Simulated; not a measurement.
# Ge2N: from a guess to a relaxed structure, part 2 of 3

The task: take a trial cell of Ge2N to zero force and stress.

DFT PBE, scalar-relativistic, plane waves, PAW.

## 3. Coarse relaxation

Changes to input.yaml since step 2:

```diff
@@ -25 +25,6 @@
   eigenvalues: true
+relax:
+  adjacent_minimum: "off"
+  f_tol: 0.04
+  max_steps: 70
+  cell: { stress_tol: 0.4 }
```

On the command line:

```
dft run input.yaml --threads 1 --pin off --max-ram 2560MiB --backend cpu --events-out ev --progress --plain --runs-dir out
```

The program printed:

```text
Warning: RAYON_NUM_THREADS=1 ignored (pool sized by the plan → 1); use --threads N
Engine: dft, x86_64-unknown-linux-gnu
Pseudopotentials: kind: paw
Pseudopotential: Ge, paw, valence charge 14, recommended cutoff 420 eV (normal), Ge.paw
Pseudopotential: N, paw, valence charge 5, recommended cutoff 420 eV (normal), N.paw
Functional definition: PBE
  parameter kappa = 0.804
  parameter beta = 0.06672455060314922
  exchange = pbe_x(kappa = kappa, mu = beta*pi^2/3)
  correlation = pbe_c(beta = beta)
Crystal: 6 atoms, lattice volume = 80.019 Å³
Basis set: ecut = 420 eV, 1471 PW (Γ), exchange–correlation on 72×72×72 points (8 copies of the dense FFT grid, shifted against one another)
Bands: 40, of which v1, the nominal top of the filled ones, is band 33 counted from 1 (32 counted from 0)
Symmetry: 48 space group operations
Space group: Fd-3m (ITA 227), of the structure as read, at distance tolerance 4.3e-5 Å
k-points: 8 of 64
Non-local potential: Ge, projectors of the file, l = 0: 2, l = 1: 2, l = 2: 3, l = 3: 1
Non-local potential: N, projectors of the file, l = 0: 2, l = 1: 2, l = 2: 1
PAW form: soft (Blöchl's): semilocal exchange-correlation on the pseudo side does not see the compensation charge
PAW one-centre angular grid: Ge, 590 points (default); XC on 64 Gauss nodes
PAW one-centre angular grid: N, 110 points (default); XC on 64 Gauss nodes
Initial density: superposition of atomic densities (neutral atoms: chi_scale 0, normalization atom), corrected by the library's trained network
Initial wavefunctions: pseudopotential atomic-orbital guess
Functional: x = pbe(κ = 0.804, μ = 0.2195149727645171), c = pbe(β = 0.06672455060314922)
SCF iter   1: F=—  HF=-17934.824675 eV  |F-HF|=—  |Δ(HF+E_count)|=         —  Δρ=7.44e-3  dr2=8.27e-2  ethr=1.77e-3  ⟨swp⟩=5.9  Hψ=1170  notcnv=0
preconditioner: auto → Kerker (q_TF=auto, 2.642 Å⁻¹)  [metal: Δε(μ)=0.094 eV  Ē_g=20.242 eV  σ=0.100 eV  W_gap=0.49  n_scr=26 (ndim 8)  ℏωp=33.7 eV  f_vac=0.000  D(μ)=6.93/eV (n_scr^D=64)]
SCF iter   2: F=—  HF=-17934.818440 eV  |F-HF|=—  |Δ(HF+E_count)|=   6.24e-3  Δρ=4.23e-3  dr2=2.91e-2  ethr=1.25e-4  ⟨swp⟩=1.0  Hψ=384  notcnv=0
preconditioner: auto → Resta (q_TF=auto, 2.642 Å⁻¹)  ε∞=3.8  [insulator: Δε(μ)=0.113 eV  Ē_g=20.247 eV  σ=0.100 eV  W_gap=0.57  n_scr=26 (ndim 8)  ℏωp=33.7 eV  f_vac=0.000  D(μ)=6.60/eV (n_scr^D=64)  ε∞_Penn≈3.8]
SCF iter   3: F=—  HF=-17934.816281 eV  |F-HF|=—  |Δ(HF+E_count)|=   2.16e-3  Δρ=9.25e-4  dr2=3.78e-4  ethr=4.41e-5  ⟨swp⟩=2.0  Hψ=397  notcnv=0
SCF iter   4: F=—  HF=-17934.815719 eV  |F-HF|=—  |Δ(HF+E_count)|=   5.62e-4  Δρ=2.84e-4  dr2=1.06e-4  ethr=5.73e-7  ⟨swp⟩=2.0  Hψ=561  notcnv=0
SCF iter   5: F=—  HF=-17934.815718 eV  |F-HF|=—  |Δ(HF+E_count)|=   1.75e-6  Δρ=9.56e-5  dr2=4.77e-6  ethr=1.61e-7  ⟨swp⟩=2.0  Hψ=572  notcnv=0
SCF iter   6: F=—  HF=-17934.815723 eV  |F-HF|=—  |Δ(HF+E_count)|=   5.51e-6  Δρ=1.20e-5  dr2=8.16e-8  ethr=1.52e-10  ⟨swp⟩=6.6  Hψ=1473  notcnv=0
SCF iter   7: F=-17934.815723 eV  HF=-17934.815723 eV  |F-HF|=7.39e-10  |Δ(HF+E_count)|=   3.27e-8  Δρ=1.88e-6  dr2=1.58e-9  ethr=1.24e-10  ⟨swp⟩=2.0  Hψ=1004  notcnv=0
SCF 1 converged in 7 iterations: F = -17934.815723 eV  dr2 = 1.58e-9
relax step   1: F+E_penalty+E_count = -17934.81572326 eV  Δ(F+E_penalty+E_count) = +0.000e0 eV  max|allowed force component| = 1.446e-17 eV/Å  Δτ_max = 0.0000 Å  P = +27.313 GPa  Ω = 80.019 Å³  (7 SCF iters, dr2 threshold 1.00e-7 eV, accepted)
Crystal: 6 atoms, lattice volume = 92.302 Å³
Basis set: ecut = 420 eV, 1807 PW (Γ), exchange–correlation on 72×72×72 points (8 copies of the dense FFT grid, shifted against one another)
Initial density: handed on by an earlier stage of this run
Initial wavefunctions: those handed on with the density
iter 1 solved again at ethr=9.34e-4 eV; its pass at ethr=3.10e-3 eV (dr2=6.16e-1 eV) is discarded
SCF iter   1: F=—  HF=-17936.084841 eV  |F-HF|=—  |Δ(HF+E_count)|=         —  Δρ=1.61e-2  dr2=6.15e-1  ethr=9.34e-4  ⟨swp⟩=1.0  Hψ=1468  notcnv=0
preconditioner: auto → Kerker (q_TF=auto, 2.580 Å⁻¹)  [metal: Δε(μ)=0.061 eV  Ē_g=19.599 eV  σ=0.100 eV  W_gap=0.32  n_scr=26 (ndim 8)  ℏωp=31.4 eV  f_vac=0.000  D(μ)=8.71/eV (n_scr^D=112)]
SCF iter   2: F=—  HF=-17936.050906 eV  |F-HF|=—  |Δ(HF+E_count)|=   3.39e-2  Δρ=9.30e-3  dr2=2.24e-1  ethr=9.32e-4  ⟨swp⟩=1.0  Hψ=320  notcnv=0
SCF iter   3: F=—  HF=-17936.027541 eV  |F-HF|=—  |Δ(HF+E_count)|=   2.34e-2  Δρ=1.43e-3  dr2=3.56e-3  ethr=3.39e-4  ⟨swp⟩=1.1  Hψ=322  notcnv=0
SCF iter   4: F=—  HF=-17936.027020 eV  |F-HF|=—  |Δ(HF+E_count)|=   5.21e-4  Δρ=7.27e-4  dr2=5.25e-4  ethr=5.40e-6  ⟨swp⟩=2.0  Hψ=604  notcnv=0
SCF iter   5: F=—  HF=-17936.026845 eV  |F-HF|=—  |Δ(HF+E_count)|=   1.75e-4  Δρ=2.34e-4  dr2=4.00e-5  ethr=7.95e-7  ⟨swp⟩=2.0  Hψ=586  notcnv=0
SCF iter   6: F=—  HF=-17936.026865 eV  |F-HF|=—  |Δ(HF+E_count)|=   1.97e-5  Δρ=5.26e-5  dr2=2.56e-6  ethr=6.06e-8  ⟨swp⟩=2.1  Hψ=409  notcnv=0
SCF iter   7: F=-17936.026866 eV  HF=-17936.026866 eV  |F-HF|=2.26e-8  |Δ(HF+E_count)|=   1.39e-6  Δρ=9.86e-6  dr2=7.58e-8  ethr=9.09e-10  ⟨swp⟩=5.6  Hψ=1231  notcnv=0
SCF 2 converged in 7 iterations: F = -17936.026866 eV  dr2 = 7.58e-8
relax step   2: F+E_penalty+E_count = -17936.02686606 eV  Δ(F+E_penalty+E_count) = -1.211e0 eV  max|allowed force component| = 4.626e-17 eV/Å  Δτ_max = 0.0000 Å  P = +7.060 GPa  Ω = 92.302 Å³  energy of the carried Pulay correction = -1.833e-2 eV  (7 SCF iters, dr2 threshold 6.00e-7 eV, accepted)
Crystal: 6 atoms, lattice volume = 97.510 Å³
Basis set: ecut = 420 eV, 1917 PW (Γ), exchange–correlation on 72×72×72 points (8 copies of the dense FFT grid, shifted against one another)
iter 1 solved again at ethr=1.35e-4 eV; its pass at ethr=3.10e-3 eV (dr2=8.89e-2 eV) is discarded
SCF iter   1: F=—  HF=-17936.167070 eV  |F-HF|=—  |Δ(HF+E_count)|=         —  Δρ=5.98e-3  dr2=8.90e-2  ethr=1.35e-4  ⟨swp⟩=1.1  Hψ=1437  notcnv=0
preconditioner: auto → Kerker (q_TF=auto, 2.556 Å⁻¹)  [metal: Δε(μ)=0.053 eV  Ē_g=19.422 eV  σ=0.100 eV  W_gap=0.28  n_scr=26 (ndim 8)  ℏωp=30.5 eV  f_vac=0.000  D(μ)=9.26/eV (n_scr^D=112)]
SCF iter   2: F=—  HF=-17936.162090 eV  |F-HF|=—  |Δ(HF+E_count)|=   4.98e-3  Δρ=3.37e-3  dr2=3.08e-2  ethr=1.35e-4  ⟨swp⟩=1.0  Hψ=320  notcnv=0
SCF iter   3: F=—  HF=-17936.159057 eV  |F-HF|=—  |Δ(HF+E_count)|=   3.03e-3  Δρ=5.09e-4  dr2=4.56e-4  ethr=4.67e-5  ⟨swp⟩=1.1  Hψ=322  notcnv=0
SCF iter   4: F=—  HF=-17936.158956 eV  |F-HF|=—  |Δ(HF+E_count)|=   1.02e-4  Δρ=2.72e-4  dr2=8.35e-5  ethr=6.91e-7  ⟨swp⟩=2.0  Hψ=586  notcnv=0
SCF iter   5: F=—  HF=-17936.158933 eV  |F-HF|=—  |Δ(HF+E_count)|=   2.21e-5  Δρ=8.07e-5  dr2=5.51e-6  ethr=1.27e-7  ⟨swp⟩=2.0  Hψ=588  notcnv=0
SCF iter   6: F=-17936.158936 eV  HF=-17936.158936 eV  |F-HF|=1.42e-7  |Δ(HF+E_count)|=   2.63e-6  Δρ=1.89e-5  dr2=3.53e-7  ethr=9.09e-10  ⟨swp⟩=5.1  Hψ=1233  notcnv=0
SCF 3 converged in 6 iterations: F = -17936.158936 eV  dr2 = 3.53e-7
relax step   3: F+E_penalty+E_count = -17936.15893622 eV  Δ(F+E_penalty+E_count) = -1.321e-1 eV  max|allowed force component| = 8.172e-17 eV/Å  Δτ_max = 0.0000 Å  P = +1.719 GPa  Ω = 97.510 Å³  energy of the carried Pulay correction = -2.534e-2 eV  (6 SCF iters, dr2 threshold 6.00e-7 eV, accepted)
Crystal: 6 atoms, lattice volume = 99.604 Å³
iter 1 solved again at ethr=1.65e-5 eV; its pass at ethr=3.10e-3 eV (dr2=1.09e-2 eV) is discarded
SCF iter   1: F=—  HF=-17936.167780 eV  |F-HF|=—  |Δ(HF+E_count)|=         —  Δρ=2.16e-3  dr2=1.20e-2  ethr=1.65e-5  ⟨swp⟩=2.0  Hψ=1402  notcnv=0
preconditioner: auto → Kerker (q_TF=auto, 2.547 Å⁻¹)  [metal: Δε(μ)=0.052 eV  Ē_g=19.361 eV  σ=0.100 eV  W_gap=0.27  n_scr=26 (ndim 8)  ℏωp=30.2 eV  f_vac=0.000  D(μ)=9.33/eV (n_scr^D=112)]
SCF iter   2: F=—  HF=-17936.167105 eV  |F-HF|=—  |Δ(HF+E_count)|=   6.75e-4  Δρ=1.22e-3  dr2=4.16e-3  ethr=1.65e-5  ⟨swp⟩=1.0  Hψ=320  notcnv=0
SCF iter   3: F=—  HF=-17936.166704 eV  |F-HF|=—  |Δ(HF+E_count)|=   4.01e-4  Δρ=2.00e-4  dr2=6.76e-5  ethr=6.30e-6  ⟨swp⟩=1.2  Hψ=323  notcnv=0
SCF iter   4: F=—  HF=-17936.166673 eV  |F-HF|=—  |Δ(HF+E_count)|=   3.15e-5  Δρ=1.12e-4  dr2=1.52e-5  ethr=1.02e-7  ⟨swp⟩=2.0  Hψ=587  notcnv=0
SCF iter   5: F=—  HF=-17936.166672 eV  |F-HF|=—  |Δ(HF+E_count)|=   5.89e-7  Δρ=3.09e-5  dr2=1.41e-6  ethr=2.30e-8  ⟨swp⟩=3.0  Hψ=656  notcnv=0
SCF iter   6: F=-17936.166673 eV  HF=-17936.166673 eV  |F-HF|=3.89e-8  |Δ(HF+E_count)|=   2.74e-7  Δρ=8.09e-6  dr2=8.94e-8  ethr=9.09e-10  ⟨swp⟩=5.1  Hψ=1183  notcnv=0
SCF 4 converged in 6 iterations: F = -17936.166673 eV  dr2 = 8.94e-8
relax step   4: F+E_penalty+E_count = -17936.16667257 eV  Δ(F+E_penalty+E_count) = -7.736e-3 eV  max|allowed force component| = 7.710e-17 eV/Å  Δτ_max = 0.0000 Å  P = -0.093 GPa  Ω = 99.604 Å³  energy of the carried Pulay correction = -2.805e-2 eV  (6 SCF iters, dr2 threshold 6.00e-7 eV, accepted)
Initial wavefunctions: pseudopotential atomic-orbital guess (no wavefunctions were taken with the density)
iter 1 solved again at ethr=7.39e-6 eV; its pass at ethr=3.10e-3 eV (dr2=4.88e-3 eV) is discarded
SCF iter   1: F=—  HF=-17936.123077 eV  |F-HF|=—  |Δ(HF+E_count)|=         —  Δρ=5.50e-3  dr2=4.51e-3  ethr=7.39e-6  ⟨swp⟩=2.1  Hψ=1720  notcnv=0
preconditioner: auto → Kerker (q_TF=auto, 2.547 Å⁻¹)  [metal: Δε(μ)=0.002 eV  Ē_g=19.387 eV  σ=0.100 eV  W_gap=0.01  n_scr=26 (ndim 8)  ℏωp=30.2 eV  f_vac=0.000  D(μ)=9.28/eV (n_scr^D=112)]
SCF iter   2: F=—  HF=-17936.216519 eV  |F-HF|=—  |Δ(HF+E_count)|=   9.34e-2  Δρ=2.69e-3  dr2=3.69e-4  ethr=6.84e-6  ⟨swp⟩=2.0  Hψ=420  notcnv=0
SCF iter   3: F=—  HF=-17936.245446 eV  |F-HF|=—  |Δ(HF+E_count)|=   2.89e-2  Δρ=6.09e-4  dr2=2.65e-5  ethr=5.58e-7  ⟨swp⟩=2.0  Hψ=429  notcnv=0
SCF iter   4: F=—  HF=-17936.246851 eV  |F-HF|=—  |Δ(HF+E_count)|=   1.41e-3  Δρ=1.28e-4  dr2=5.14e-6  ethr=4.02e-8  ⟨swp⟩=2.0  Hψ=584  notcnv=0
SCF iter   5: F=—  HF=-17936.246894 eV  |F-HF|=—  |Δ(HF+E_count)|=   4.29e-5  Δρ=2.95e-5  dr2=7.63e-7  ethr=7.79e-9  ⟨swp⟩=2.0  Hψ=588  notcnv=0
SCF iter   6: F=—  HF=-17936.246895 eV  |F-HF|=—  |Δ(HF+E_count)|=   1.12e-6  Δρ=1.10e-5  dr2=1.66e-7  ethr=1.16e-9  ⟨swp⟩=3.0  Hψ=617  notcnv=0
SCF iter   7: F=—  HF=-17936.246895 eV  |F-HF|=—  |Δ(HF+E_count)|=   1.17e-8  Δρ=3.55e-6  dr2=1.89e-8  ethr=2.52e-10  ⟨swp⟩=1.1  Hψ=322  notcnv=0
SCF iter   8: F=-17936.246895 eV  HF=-17936.246895 eV  |F-HF|=6.84e-10  |Δ(HF+E_count)|=   1.19e-9  Δρ=7.45e-7  dr2=8.45e-10  ethr=5.82e-12  ⟨swp⟩=4.0  Hψ=954  notcnv=0
SCF 5 converged in 8 iterations: F = -17936.246895 eV  dr2 = 8.45e-10
relax step   5: F+E_penalty+E_count = -17936.24689523 eV  Δ(F+E_penalty+E_count) = -8.022e-2 eV  max|allowed force component| = 2.139e-17 eV/Å  Δτ_max = 0.0000 Å  P = +1.002 GPa  Ω = 99.604 Å³  stress off target by 1.00e0 GPa  SCF on the basis re-selected at this cell (its energy is not comparable with the rows above)  (8 SCF iters)
basis re-selected at this cell: Δ(F+E_penalty+E_count) = -8.022e-2 eV, ΔP = +1.096 GPa vs the last step (what re-selecting the basis moved, of the pressure what is left beyond the Pulay correction that the steps carried, after the strain that the cell walked since its last selection, with what the two solves' SCF thresholds leave and, on support functions, any second-order correction that the steps lacked; it is no measure of the basis error at this ecutwfc). This SCF's stress stands 1.00e0 GPa from its target on what of the cell is left free (relax.cell.stress_tol is 4.00e-1 GPa) and its largest allowed force component is 2.14e-17 eV/Å (relax.f_tol is 4.00e-2 eV/Å): not within both, so this SCF does not close the relaxation
Crystal: 6 atoms, lattice volume = 100.833 Å³
Basis set: ecut = 420 eV, 1989 PW (Γ), exchange–correlation on 72×72×72 points (8 copies of the dense FFT grid, shifted against one another)
iter 1 solved again at ethr=6.09e-6 eV; its pass at ethr=3.10e-3 eV (dr2=4.02e-3 eV) is discarded
SCF iter   1: F=—  HF=-17936.250016 eV  |F-HF|=—  |Δ(HF+E_count)|=         —  Δρ=1.29e-3  dr2=4.23e-3  ethr=6.09e-6  ⟨swp⟩=2.2  Hψ=1416  notcnv=0
preconditioner: auto → Kerker (q_TF=auto, 2.542 Å⁻¹)  [metal: Δε(μ)=0.054 eV  Ē_g=19.317 eV  σ=0.100 eV  W_gap=0.28  n_scr=26 (ndim 8)  ℏωp=30.0 eV  f_vac=0.000  D(μ)=9.31/eV (n_scr^D=112)]
SCF iter   2: F=—  HF=-17936.249776 eV  |F-HF|=—  |Δ(HF+E_count)|=   2.40e-4  Δρ=7.03e-4  dr2=1.40e-3  ethr=6.09e-6  ⟨swp⟩=1.0  Hψ=320  notcnv=0
SCF iter   3: F=—  HF=-17936.249645 eV  |F-HF|=—  |Δ(HF+E_count)|=   1.31e-4  Δρ=1.01e-4  dr2=1.80e-5  ethr=2.12e-6  ⟨swp⟩=1.2  Hψ=323  notcnv=0
SCF iter   4: F=—  HF=-17936.249626 eV  |F-HF|=—  |Δ(HF+E_count)|=   1.88e-5  Δρ=5.23e-5  dr2=2.02e-6  ethr=2.73e-8  ⟨swp⟩=2.0  Hψ=589  notcnv=0
iter 5 did not close the SCF: its close was put off for the readings that it lacked (scf_convergence_deferred on its scf_iter line)
SCF iter   5: F=-17936.249624 eV  HF=-17936.249624 eV  |F-HF|=1.31e-7  |Δ(HF+E_count)|=   1.99e-6  Δρ=1.76e-5  dr2=2.28e-7  ethr=3.06e-9  ⟨swp⟩=2.0  Hψ=588  notcnv=0
SCF iter   6: F=-17936.249624 eV  HF=-17936.249624 eV  |F-HF|=8.94e-9  |Δ(HF+E_count)|=   1.45e-7  Δρ=4.22e-6  dr2=1.84e-8  ethr=3.45e-10  ⟨swp⟩=2.0  Hψ=1118  notcnv=0
SCF 6 converged in 6 iterations: F = -17936.249624 eV  dr2 = 1.84e-8
relax step   6: F+E_penalty+E_count = -17936.24962443 eV  Δ(F+E_penalty+E_count) = -2.729e-3 eV  max|allowed force component| = 8.230e-17 eV/Å  Δτ_max = 0.0000 Å  P = +0.141 GPa  Ω = 100.833 Å³  energy of the carried Pulay correction = -1.616e-3 eV  (6 SCF iters, dr2 threshold 6.00e-7 eV, accepted)
iter 1 solved again at ethr=1.51e-7 eV; its pass at ethr=3.10e-3 eV (dr2=9.96e-5 eV) is discarded
SCF iter   1: F=—  HF=-17936.246987 eV  |F-HF|=—  |Δ(HF+E_count)|=         —  Δρ=7.35e-4  dr2=1.27e-5  ethr=1.51e-7  ⟨swp⟩=2.6  Hψ=1835  notcnv=0
preconditioner: auto → Kerker (q_TF=auto, 2.542 Å⁻¹)  [metal: Δε(μ)=0.003 eV  Ē_g=19.340 eV  σ=0.100 eV  W_gap=0.02  n_scr=26 (ndim 8)  ℏωp=30.0 eV  f_vac=0.000  D(μ)=9.32/eV (n_scr^D=112)]
SCF iter   2: F=—  HF=-17936.250154 eV  |F-HF|=—  |Δ(HF+E_count)|=   3.17e-3  Δρ=3.72e-4  dr2=2.95e-6  ethr=1.93e-8  ⟨swp⟩=2.0  Hψ=406  notcnv=0
SCF iter   3: F=—  HF=-17936.251221 eV  |F-HF|=—  |Δ(HF+E_count)|=   1.07e-3  Δρ=1.77e-5  dr2=4.18e-8  ethr=4.48e-9  ⟨swp⟩=2.0  Hψ=408  notcnv=0
SCF iter   4: F=—  HF=-17936.251223 eV  |F-HF|=—  |Δ(HF+E_count)|=   2.27e-6  Δρ=2.07e-6  dr2=7.86e-9  ethr=6.34e-11  ⟨swp⟩=2.0  Hψ=511  notcnv=0
iter 5 did not close the SCF: its close was put off for the readings that it lacked (scf_convergence_deferred on its scf_iter line)
SCF iter   5: F=-17936.251223 eV  HF=-17936.251223 eV  |F-HF|=1.62e-9  |Δ(HF+E_count)|=  4.66e-10  Δρ=1.19e-6  dr2=3.39e-9  ethr=1.19e-11  ⟨swp⟩=2.0  Hψ=480  notcnv=0
SCF iter   6: F=-17936.251223 eV  HF=-17936.251223 eV  |F-HF|=3.64e-11  |Δ(HF+E_count)|=  2.73e-10  Δρ=3.57e-7  dr2=1.48e-10  ethr=5.14e-12  ⟨swp⟩=1.9  Hψ=988  notcnv=0
SCF 7 converged in 6 iterations: F = -17936.251223 eV  dr2 = 1.48e-10
relax step   7: F+E_penalty+E_count = -17936.25122281 eV  Δ(F+E_penalty+E_count) = -1.598e-3 eV  max|allowed force component| = 5.551e-17 eV/Å  Δτ_max = 0.0000 Å  P = +0.138 GPa  Ω = 100.833 Å³  stress off target by 1.38e-1 GPa  SCF on the basis re-selected at this cell (its energy is not comparable with the rows above)  (6 SCF iters)
basis re-selected at this cell: Δ(F+E_penalty+E_count) = -1.598e-3 eV, ΔP = -0.003 GPa vs the last step (what re-selecting the basis moved, of the pressure what is left beyond the Pulay correction that the steps carried, after the strain that the cell walked since its last selection, with what the two solves' SCF thresholds leave and, on support functions, any second-order correction that the steps lacked; it is no measure of the basis error at this ecutwfc). This SCF's stress stands 1.38e-1 GPa from its target on what of the cell is left free (relax.cell.stress_tol is 4.00e-1 GPa) and its largest allowed force component is 5.55e-17 eV/Å (relax.f_tol is 4.00e-2 eV/Å): within both
SCF converged after 6 iterations
Free energy (F): -17936.251223 eV
Harris-Foulkes:  -17936.251223 eV  (|F-HF|=3.64e-11)
Internal energy: -17936.204594 eV  (E = F + TS)
E sigma→0 (E₀):  -17936.227908 eV
Entropy (-TS):   -0.046629 eV (-7.771 meV/atom)
Fermi energy:    8.439946 eV
--- Per-component energies (eV) ---
  E_band       = -582.107085
  E_kinetic    = 678.238362
  E_local      = -9900.804485  (includes V_loc(G=0)·N_el)
  E_nonlocal   = 1755.727522
  E_hartree    = 4271.639100
  E_xc         = -415.261763
  E_vxc        = -400.804409  (∫ρ·V_xc dr)
  E_paw        = -8315.321025  (= ΣΔE_a)
  E_vpaw       = -1257.744283  (= ΣTr[D̂ρ^β])
  E_aug_tail   = 0.001661  (compensation charges beyond the density's cutoff)
  E_ewald      = -6010.423966
  E_smearing   = -0.046629  (= −TS)
  E_closure    = 0.000000  (closes the sum)
  Σ components = -17936.251223   (vs F -17936.251223, Δ=0.00e0)
--- Forces (eV/Å), atoms counted from 1 ---
  atom   1  Ge    -0.00000000    -0.00000000     0.00000000
  atom   2  Ge    -0.00000000    -0.00000000    -0.00000000
  atom   3  Ge    -0.00000000     0.00000000     0.00000000
  atom   4  Ge    -0.00000000     0.00000000     0.00000000
  atom   5  N      0.00000000     0.00000000    -0.00000000
  atom   6  N     -0.00000000     0.00000000     0.00000000
  max |Σ_I F_I| component: 5.55e-17 eV/Å
--- Stress (GPa, compression-positive) ---
        0.137563      -0.000000      -0.000000
       -0.000000       0.137563      -0.000000
       -0.000000      -0.000000       0.137563
  P = ⅓ Tr σ = 0.1376 GPa (1.376 kbar)
--- Band table (eV; the first three rows and the last of 8) ---
  k-point 0: bands = ["-16.7183", "-16.6206", "-16.6206", "-16.6206", "-16.6165", "-16.6165", "-16.4871", "-16.4871", "-16.4871", "-16.4041", "-16.4041", "-16.4041", "-16.3929", "-16.3929", "-16.3572", "-16.3572", "-16.3572", "-16.2852", "-16.2852", "-16.2852", "-5.5306", "-3.1516", "-2.4430", "1.7839", "2.8726", "2.8726", "2.8726", "4.6833", "4.6833", "4.6833", "6.9994", "6.9994", "6.9994", "7.8139", "7.8139", "9.6617", "9.6617", "9.6617", "14.8827", "16.9289"]
  k-point 1: bands = ["-16.6874", "-16.6148", "-16.6148", "-16.6069", "-16.5747", "-16.5747", "-16.4868", "-16.4766", "-16.4766", "-16.4152", "-16.4152", "-16.4042", "-16.4003", "-16.3970", "-16.3970", "-16.3637", "-16.3637", "-16.3237", "-16.3237", "-16.2852", "-5.1343", "-3.2834", "-2.6642", "-0.0587", "2.4662", "2.4662", "3.5940", "5.1213", "5.1213", "6.5718", "6.5718", "7.0348", "7.8398", "8.4929", "9.3754", "9.3754", "9.5779", "9.5779", "14.2947", "14.2947"]
  k-point 2: bands = ["-16.6619", "-16.6113", "-16.6113", "-16.5589", "-16.4861", "-16.4794", "-16.4794", "-16.4757", "-16.4757", "-16.4727", "-16.4391", "-16.4391", "-16.4216", "-16.4216", "-16.4044", "-16.3936", "-16.3936", "-16.3469", "-16.3469", "-16.2852", "-4.1738", "-4.0042", "-2.9324", "-0.9614", "2.2114", "2.2114", "4.1194", "4.8943", "4.8943", "7.3242", "7.8122", "7.8122", "8.6254", "8.8281", "8.8281", "10.7177", "11.1648", "11.1648", "11.8888", "11.8888"]
  k-point 7: bands = ["-16.5894", "-16.5894", "-16.5799", "-16.5799", "-16.4990", "-16.4990", "-16.4857", "-16.4857", "-16.4512", "-16.4512", "-16.4454", "-16.4454", "-16.4264", "-16.4264", "-16.4021", "-16.4021", "-16.3665", "-16.3665", "-16.3575", "-16.3575", "-3.7111", "-3.7111", "-2.6551", "-2.6551", "1.6585", "1.6585", "5.1307", "5.1307", "7.6383", "7.6383", "8.2810", "8.2810", "8.3682", "8.3682", "8.7201", "8.7201", "11.3142", "11.3142", "11.6925", "11.6925"]
--- Relaxed structure (5 steps of the walk, 5 accepted, 2 SCFs on fresh bases) ---
  F+E_penalty+E_count = -17936.25122281 eV   max|allowed force component| = 5.551e-17 eV/Å   (the final SCF, on the basis selected at the relaxed cell)
  cell:  # Å, volume = 100.8329 Å³
    - [-8.27998264255076e-35, 3.6942311325379817, 3.6942311325379817]
    - [3.6942311325379817, 7.006139634326865e-35, 3.6942311325379817]
    - [3.6942311325379817, 3.6942311325379817, -6.369215041119485e-35]
  atoms:
    - { symbol: Ge, position: [0.6250000000000001, 0.6250000000000001, 0.6250000000000001] }
    - { symbol: Ge, position: [0.125, 0.6250000000000001, 0.6250000000000002] }
    - { symbol: Ge, position: [0.6250000000000001, 0.6250000000000001, 0.125] }
    - { symbol: Ge, position: [0.6250000000000001, 0.125, 0.6250000000000002] }
    - { symbol: N, position: [3.039616221186512e-34, -2.034638983788511e-34, -3.2913493326942796e-34] }
    - { symbol: N, position: [0.25, 0.25, 0.25] }
```

Run time: 31 s. Hardware: 1 thread of Intel Xeon at 2.50GHz (Skylake/Cascade Lake), shared host; peak memory 0.39 GiB.

Relaxation path:

```csv
step,E - E(step 1) (eV/cell),largest force component (eV/Å),pressure (GPa),volume (Å³)
1,0.0000,0.0000,27.31,80.02
2,-1.2111,0.0000,7.06,92.30
3,-1.3432,0.0000,1.72,97.51
4,-1.3510,0.0000,-0.09,99.60
5,-1.4312,0.0000,1.00,99.60
6,-1.4339,0.0000,0.14,100.83
7,-1.4355,0.0000,0.14,100.83
```

Step 1 is the start. Steps 5, 7 each repeat the geometry before them on a plane-wave basis chosen anew, so the energy can jump there without any move.

Lengths and angles in the start's conventional setting:

|  | before | after | change |
| --- | --- | --- | --- |
| a (Å) | 6.840 | 7.388 | +8.0 % |
| b (Å) | 6.840 | 7.388 | +8.0 % |
| c (Å) | 6.840 | 7.388 | +8.0 % |
| volume (Å³/atom) | 13.34 | 16.81 | +26.0 % |
| shortest distance (Å) | 2.418 | 2.612 | +8.0 % |
| space group (0.01 Å) | Fd-3m | Fd-3m | same |

The run keeps the 48 symmetry operations of the start, so it could not have lowered the symmetry.

(Part 2 of 3 ends here.)
